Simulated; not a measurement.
# CrSeO (2H monolayer (Janus) type, one sheet): testing the settings of optics runs

Aim: run 3 optics inputs for CrSeO (2H monolayer (Janus) type, one sheet) as typed, and read from each log whether it ends well.

Program: an electronic-structure code. Level of theory: plane waves, PAW; the settings change from run to run, as each input shows. These are calculated values, not measurements.

1 further run of the same task is left out (it didn't finish).

## Step 1: Starting point

It takes space group P3m1 (No. 156, trigonal). Conventional cell: a = 2.918 Å, b = 2.918 Å, c = 29.638 Å, α = 90.00°, β = 90.00°, γ = 120.00°. Cr (site symmetry 3m) is surrounded by 3 O at 1.95 Å and 3 Se at 2.40 Å. Around O (site symmetry 3m) lie 3 Cr at 1.95 Å. Around Se (site symmetry 3m) lie 3 Cr at 2.40 Å.

Coordinates:

```
Cr O Se
1.0
     2.91795    0.00000    0.00000
    -1.45897    2.52702    0.00000
     0.00000    0.00000   29.63752
Cr O Se
1 1 1
Direct
  0.33333 0.66667 0.31189
  0.66667 0.33333 0.34474
  0.66667 0.33333 0.25438
```

Cell and atoms come from an earlier r2SCAN relaxation. No spin polarisation is used; should the compound be magnetic, its bands and low-energy spectrum would differ. The cell holds one sheet and vacuum, and is periodic in the plane alone; ε, where given, is a mean over the whole height of the cell, so ε₂ and ε₁ − 1 scale inversely with that height and aren't the sheet's own values.

For scale, an earlier run with the standard settings (PBE, 9×9×1, gaussian width 0.1 eV, scissors 0 eV) gave tallest peak of ε₂: 8.7 at 1.10 eV.

## Step 2: Input 1

File input.yaml:

```yaml
crystal:
  lattice:
    - [2.917945611, 0.0, 0.0]
    - [-1.4589728055, 2.527015026, 0.0]
    - [0.0, 0.0, 29.6375219608]
  atoms:
    - { symbol: Cr, position: [0.3333333333, 0.6666666667, 0.3118933484] }
    - { symbol: O, position: [0.6666666667, 0.3333333333, 0.3447368733] }
    - { symbol: Se, position: [0.6666666667, 0.3333333333, 0.2543771168] }
  periodic: [true, true, false]
kpoints:
  mp_grid: { grid: [12, 12, 1] }
hamiltonian:
  xc: pbesol
scf:
  occupations: { method: fermi_dirac, width: 0.02 }
output:
  optics:
    e_range: [0.5, 10]
    de: 0.05
    sigma: 0.25
    scissors: 0
    scheme: gaussian
    drude_damping: 0.2
    bands: { spectra_wanted_up_to: 10 }
  write_density: true
  write_potential: true
  elf: true
  volumetric_format: npy
```

Run with:

```bash
$ dft run input.yaml --threads 2 --pin off --max-ram 20275MiB --backend cpu --events-out ev --progress --plain --runs-dir out
```

The program printed:

```text
Engine: dft, x86_64-unknown-linux-gnu
Pseudopotentials: kind: paw
Pseudopotential: Cr, paw, valence charge 14, recommended cutoff 420 eV (normal), Cr.paw
Pseudopotential: O, paw, valence charge 6, recommended cutoff 420 eV (normal), O.paw
Pseudopotential: Se, paw, valence charge 16, recommended cutoff 420 eV (normal), Se.paw
Functional definition: PBEsol
  exchange = pbesol_x
  correlation = pbesol_c
Crystal: 3 atoms, lattice volume = 218.538 Å³
Basis set: ecut = 420 eV, 4227 PW (Γ)
Bands: 22, of which v1, the nominal top of the filled ones, is band 18 counted from 1 (17 counted from 0)
Symmetry: 6 space group operations
Space group: P3m1 (ITA 156), of the structure as read, at distance tolerance 6.0e-5 Å
k-points: 19 of 144 (time reversal used)
Non-local potential: Cr, projectors of the file, l = 0: 3, l = 1: 2, l = 2: 3, l = 3: 1
Non-local potential: O, projectors of the file, l = 0: 2, l = 1: 2, l = 2: 1
Non-local potential: Se, projectors of the file, l = 0: 2, l = 1: 2, l = 2: 3, l = 3: 1
PAW form: soft (Blöchl's): semilocal exchange-correlation on the pseudo side does not see the compensation charge
PAW frozen core: Cr, regenerated for the run's functional, and the local potential with it (the file was generated under x = pbe(κ = 0.804, μ = 0.2195149727645171), c = pbe(β = 0.06672455060314922))
PAW frozen core: O, regenerated for the run's functional, and the local potential with it (the file was generated under x = pbe(κ = 0.804, μ = 0.2195149727645171), c = pbe(β = 0.06672455060314922))
PAW frozen core: Se, regenerated for the run's functional, and the local potential with it (the file was generated under x = pbe(κ = 0.804, μ = 0.2195149727645171), c = pbe(β = 0.06672455060314922))
PAW one-centre angular grid: Cr, 590 points (default); XC on 64 Gauss nodes
PAW one-centre angular grid: O, 110 points (default); XC on 64 Gauss nodes
PAW one-centre angular grid: Se, 590 points (default); XC on 64 Gauss nodes
Initial density: superposition of atomic densities (neutral atoms: chi_scale 0, normalization atom), corrected by the library's trained network
Initial wavefunctions: pseudopotential atomic-orbital guess
Functional: x = pbesol(κ = 0.804, μ = 0.12345679012345678), c = pbesol(β = 0.046)
SCF iter   1: F=—  HF=-9334.631003 eV  |F-HF|=—  |Δ(HF+E_count)|=         —  Δρ=1.05e-2  dr2=5.43e-1  ethr=1.77e-3  ⟨swp⟩=14.9  Hψ=3305  notcnv=0
preconditioner: auto → LDOS  [insulator: Δε(μ)=0.081 eV  Ē_g=8.197 eV  σ=0.020 eV  W_gap=0.58  n_scr=18 (ndim 8)  ℏωp=10.7 eV  f_vac=0.794  D(μ)=2.40/eV (n_scr^D=12)  ε∞_Penn≈2.7  β→1.0]
SCF iter   2: F=—  HF=-9334.682427 eV  |F-HF|=—  |Δ(HF+E_count)|=   5.14e-2  Δρ=1.43e-2  dr2=1.05e0  ethr=1.51e-3  ⟨swp⟩=3.0  Hψ=951  notcnv=0
SCF iter   3: F=—  HF=-9334.579375 eV  |F-HF|=—  |Δ(HF+E_count)|=   1.03e-1  Δρ=4.03e-3  dr2=8.37e-2  ethr=1.51e-3  ⟨swp⟩=2.5  Hψ=661  notcnv=0
SCF iter   4: F=—  HF=-9334.577415 eV  |F-HF|=—  |Δ(HF+E_count)|=   1.96e-3  Δρ=8.93e-4  dr2=1.38e-3  ethr=2.32e-4  ⟨swp⟩=2.9  Hψ=830  notcnv=0
SCF iter   5: F=—  HF=-9334.577299 eV  |F-HF|=—  |Δ(HF+E_count)|=   1.16e-4  Δρ=1.54e-4  dr2=1.35e-4  ethr=3.84e-6  ⟨swp⟩=3.6  Hψ=937  notcnv=0
SCF iter   6: F=—  HF=-9334.577325 eV  |F-HF|=—  |Δ(HF+E_count)|=   2.66e-5  Δρ=6.65e-5  dr2=5.00e-6  ethr=3.75e-7  ⟨swp⟩=2.6  Hψ=763  notcnv=0
SCF iter   7: F=—  HF=-9334.577353 eV  |F-HF|=—  |Δ(HF+E_count)|=   2.77e-5  Δρ=3.63e-5  dr2=3.80e-6  ethr=1.39e-8  ⟨swp⟩=3.8  Hψ=908  notcnv=0
SCF iter   8: F=—  HF=-9334.577308 eV  |F-HF|=—  |Δ(HF+E_count)|=   4.46e-5  Δρ=7.91e-6  dr2=1.58e-7  ethr=1.05e-8  ⟨swp⟩=2.4  Hψ=523  notcnv=0
SCF iter   9: F=—  HF=-9334.577309 eV  |F-HF|=—  |Δ(HF+E_count)|=   8.82e-7  Δρ=2.37e-6  dr2=5.74e-9  ethr=4.38e-10  ⟨swp⟩=3.8  Hψ=897  notcnv=0
SCF iter  10: F=—  HF=-9334.577309 eV  |F-HF|=—  |Δ(HF+E_count)|=   1.97e-7  Δρ=8.30e-7  dr2=1.32e-9  ethr=1.59e-11  ⟨swp⟩=3.3  Hψ=866  notcnv=0
SCF iter  11: F=—  HF=-9334.577309 eV  |F-HF|=—  |Δ(HF+E_count)|=   1.37e-8  Δρ=1.86e-7  dr2=5.93e-11  ethr=3.68e-12  ⟨swp⟩=3.0  Hψ=749  notcnv=0
SCF iter  12: F=—  HF=-9334.577309 eV  |F-HF|=—  |Δ(HF+E_count)|=  2.26e-10  Δρ=4.50e-8  dr2=1.04e-11  ethr=1.00e-12  ⟨swp⟩=6.1  Hψ=1573  notcnv=0
SCF iter  13: F=-9334.577309 eV  HF=-9334.577309 eV  |F-HF|=3.64e-11  |Δ(HF+E_count)|=    0.00e0  Δρ=1.45e-8  dr2=4.24e-13  ethr=1.00e-12  ⟨swp⟩=2.8  Hψ=904  notcnv=0
SCF 1 converged in 13 iterations: F = -9334.577309 eV  dr2 = 4.24e-13
NSCF: frozen V_eff on 19 k-points
Optics k sum: 0 of 19 k-points
[...]
WARN: The output density's exchange-correlation potential varies sharply where the density is thin. Do not read a vacuum level from v_tot or v_xc, or from such a field of the output density. On a cell that repeats whose density bears no net charge and no dipole along the vacuum's axis use v_es (v_loc + v_h of the components); under efield.dipole_correction with no amplitude use v_es + v_field, which holds any external_charges[].barrier, or the levels of the report's work_function block, which leave it out; under a non-zero efield.amplitude the vacuum is tilted and has no level; on a cell that repeats and bears such a dipole with no correction it is tilted too, and efield.dipole_correction with no amplitude gives each side of its ramp a level where efield: is served; in a cell that repeats whose density bears a net charge (total_charge, or a fill off its count) it is curved and has none; of a slab under crystal.periodic whose density bears no net charge use v_es, which has a level on each side, short of where the two are joined; of another it falls or rises all the way out and has none; of a slab beside external_charges read slab_vacuum_level instead, which it has where they leave it neutral. The grid or the basis barely resolves most such structure, and the values can differ between equally converged runs; as a rule a tighter scf.convergence.dr2_threshold does not remove it. Where the density itself ripples (under the LDA too) a higher basis.ecutwfc lessens it. The files hold the spikes' plane waves up to the density's cutoff. Files: v_tot_of_output_density and the like, and their columns of v_z.tsv (output.write_potential); v_xc_of_output_density and the like, and their columns of v_comp_z.tsv (output.write_potential_components). Measured: with its Gaussian average of σ = 0.25 Å subtracted twice, the exchange-correlation potential is over 0.1 eV at 1014 of the grid points where the equally averaged density (valence and model cores) is under 1e-3 e/Å³, and 1.15 eV at the most among them, at an averaged density of 3.3e-4 e/Å³. The input density's (outcome.potential() and, of a run that writes arrays, v_tot and v_xc) is over 0.1 eV, so measured, at 1014 points of its own thin density, 1.15 eV at the most. See output.write_potential in the manual, Limitations
WARN: output.optics: on 6 of the rows wanted, those up to 10.000 eV, the energy-loss function is not bounded in the bands left out, and is left empty along some axis. In full: what the bands over the 42 summed would add to eps1, eps2 and the energy-loss function is held between a lower and an upper bound (9 Lanczos steps). eps1, eps2 and their loss function (loss_summed_bands) are given on every row as the summed bands alone make them. Along an axis, on a row where the two bounds hold the loss function to about 1 % of the greater of itself and 0.5 % of |1/eps|, its cell (loss_completed) is given, with the completed eps1 and eps2 that it is formed of (a cell that is left empty reads nan in the table and null in the record). The two bounds hold it so along every axis on 185 of the 191 rows up to 10.000 eV; on the other 6, the lowest at 0.500 eV, those cells are left empty along some axis; the steps ended with no row wanted left that a further step could bound, as where the summed bands' own error is too great, or, of a sum inside the cells of its k-points, where these part, or are assumed to part, too far in what the bands left out add (a denser output.optics.nscf_kmesh narrows that). The run works to bound the rows up to 10.000 eV and no higher ones: a peak of the loss function over that energy may be left empty with no warning. To have the run work for it, set output.optics.bands.spectra_wanted_up_to to a higher energy. perfect_screening_sum, loss_f_sum_n_eff and, beside carriers, perfect_screening_limit are those of loss_summed_bands: over the bounded function the two sums would run over rows that are not all bounded, and lack what the bands left out lay past the top of the energy grid. Bounded is said of the bands left out alone, which are those that the basis at basis.ecutwfc holds: it says nothing of that cutoff, of the k-point mesh, of what the sum inside its cells errs by (eps2_relative_error), of the factors of all_electron_strengths, nor of how far the SCF is converged. The bands left out are taken at the k-points, and what their mean over the points' cells stands off that by is in neither bound: the run's estimate of it, which the test of a row counts in, is 0.14 % of |eps| at the most among the values given; where the mean stood off by over 0.5 % the points' spread read 0.1 to 3 times that
SCF converged after 13 iterations
Free energy (F): -9334.577309 eV
Harris-Foulkes:  -9334.577309 eV  (|F-HF|=3.64e-11)
Internal energy: -9334.574647 eV  (E = F + TS)
E sigma→0 (E₀):  -9334.575978 eV
Entropy (-TS):   -0.002662 eV (-0.887 meV/atom)
Fermi energy:    -5.237706 eV
--- Per-component energies (eV) ---
  E_band       = -1207.720886
  E_kinetic    = 636.053793
  E_local      = -100774.688936  (includes V_loc(G=0)·N_el)
  E_nonlocal   = -464.731315
  E_hartree    = 49909.828059
  E_xc         = -315.331452
  E_vxc        = -369.805444  (∫ρ·V_xc dr)
  E_paw        = -3185.709282  (= ΣΔE_a)
  E_vpaw       = -54.207359  (= ΣTr[D̂ρ^β])
  E_aug_tail   = 0.002254  (compensation charges beyond the density's cutoff)
  E_ewald      = 44858.798493
  E_core_change = 1.203738  (= ΣΔE_core)
  E_smearing   = -0.002662  (= −TS)
  E_closure    = 0.000000  (closes the sum)
  Σ components = -9334.577309   (vs F -9334.577309, Δ=0.00e0)
--- Band table (eV; the first three rows and the last of 19) ---
  k-point 0: bands = ["-77.6391", "-54.1092", "-54.1092", "-54.0282", "-54.0282", "-54.0113", "-49.1686", "-48.9900", "-48.9900", "-24.5738", "-21.6732", "-12.1530", "-10.1034", "-10.1034", "-9.2039", "-6.7225", "-6.7225", "-4.9999", "-3.6681", "-3.6681", "-2.1912", "-2.1912"]
  k-point 1: bands = ["-77.6373", "-54.1093", "-54.1080", "-54.0287", "-54.0283", "-54.0107", "-49.1656", "-49.0053", "-48.9934", "-24.5236", "-21.5542", "-12.0544", "-10.2710", "-10.0694", "-9.0678", "-6.9284", "-6.8015", "-5.1129", "-3.7354", "-3.6399", "-2.8999", "-2.3559"]
  k-point 2: bands = ["-77.6324", "-54.1095", "-54.1047", "-54.0302", "-54.0287", "-54.0089", "-49.1575", "-49.0467", "-49.0026", "-24.3892", "-21.1984", "-11.7862", "-10.6107", "-9.9893", "-8.7991", "-7.6799", "-6.9697", "-5.4857", "-4.2031", "-3.6815", "-3.5952", "-2.6438"]
  k-point 18: bands = ["-77.6092", "-54.1000", "-54.0988", "-54.0341", "-54.0341", "-54.0009", "-49.1633", "-49.1264", "-49.1176", "-23.8077", "-18.2170", "-11.8495", "-11.5510", "-11.0234", "-10.1509", "-9.7104", "-7.7995", "-6.4680", "-5.3165", "-4.1782", "-3.7480", "-3.0696"]
  the weakly bound empty levels are not read free of the cell's end (no_gap_told)
```

Wall time 34 s (2 threads of AMD EPYC 7R13 (Zen 3), shared host); peak memory 1.4 GiB.

optics.tsv begins:

```
# eps2_relative_error = 0.0020
# drude_weight_relative_error = 0.0132
# drude_damping_ev = 2e-1
# drude_plasma_energy_squared_ev2(xx yy zz xy xz yz) = 0.810354 0.810354 0.000000 0.000000 0.000000 0.000000
# drude_plasma_energy_ev(xx yy zz) = 0.900196 0.900196 0.000000
# f_sum_n_eff(xx yy zz) = 14.053414 14.053414 13.423775 of n_electrons = 36.000000
# n_bands = 42
# n_bands_set_by = photon_energy
# valid_up_to_ev = 14.263229
```

The dielectric function from optics.tsv (yy equals xx), one row in 7:

```
E (eV)  ε₂ xx  ε₂ zz  ε₁ xx  ε₁ zz
  0.50   1.15   0.00   4.07   2.54
  0.85   2.25   0.04   7.95   2.68
  1.20   5.90   0.41   5.05   2.68
  1.55   4.35   0.24   4.11   2.41
  1.90   5.06   0.15   2.18   2.56
  2.25   2.36   0.12   2.46   2.79
  2.60   4.25   0.35   3.25   3.14
  2.95   4.12   0.79   2.06   3.41
  3.30   4.90   1.75   1.29   3.12
  3.65   3.84   1.24  -1.04   2.33
  4.00   1.70   1.37  -0.31   3.31
  4.35   2.06   3.43   0.43   2.68
  4.70   2.01   2.54  -0.02   0.38
  5.05   1.48   1.21   0.09   0.83
  5.40   1.32   1.10   0.00   0.90
  5.75   0.94   0.65   0.40   1.38
  6.10   1.30   1.13   0.62   1.92
  6.45   1.31   1.65   0.02   1.67
  6.80   0.77   1.91   0.00   1.19
  7.15   0.51   1.77   0.22   0.69
  7.50   0.35   1.31   0.45   0.49
  7.85   0.37   1.26   0.70   0.44
  8.20   0.42   0.86   0.81   0.31
  8.55   0.59   0.65   1.02   0.45
  8.90   0.82   0.48   0.78   0.60
  9.25   0.67   0.44   0.65   0.81
  9.60   0.58   0.51   0.71   0.96
  9.95   0.60   0.69   0.77   0.99
```

Tallest peaks of ε₂ (mean of the periodic axes): 6.0 at 1.15 eV, 5.3 at 1.80 eV, 5.0 at 3.40 eV.

(Continued in part 2 of 3.)
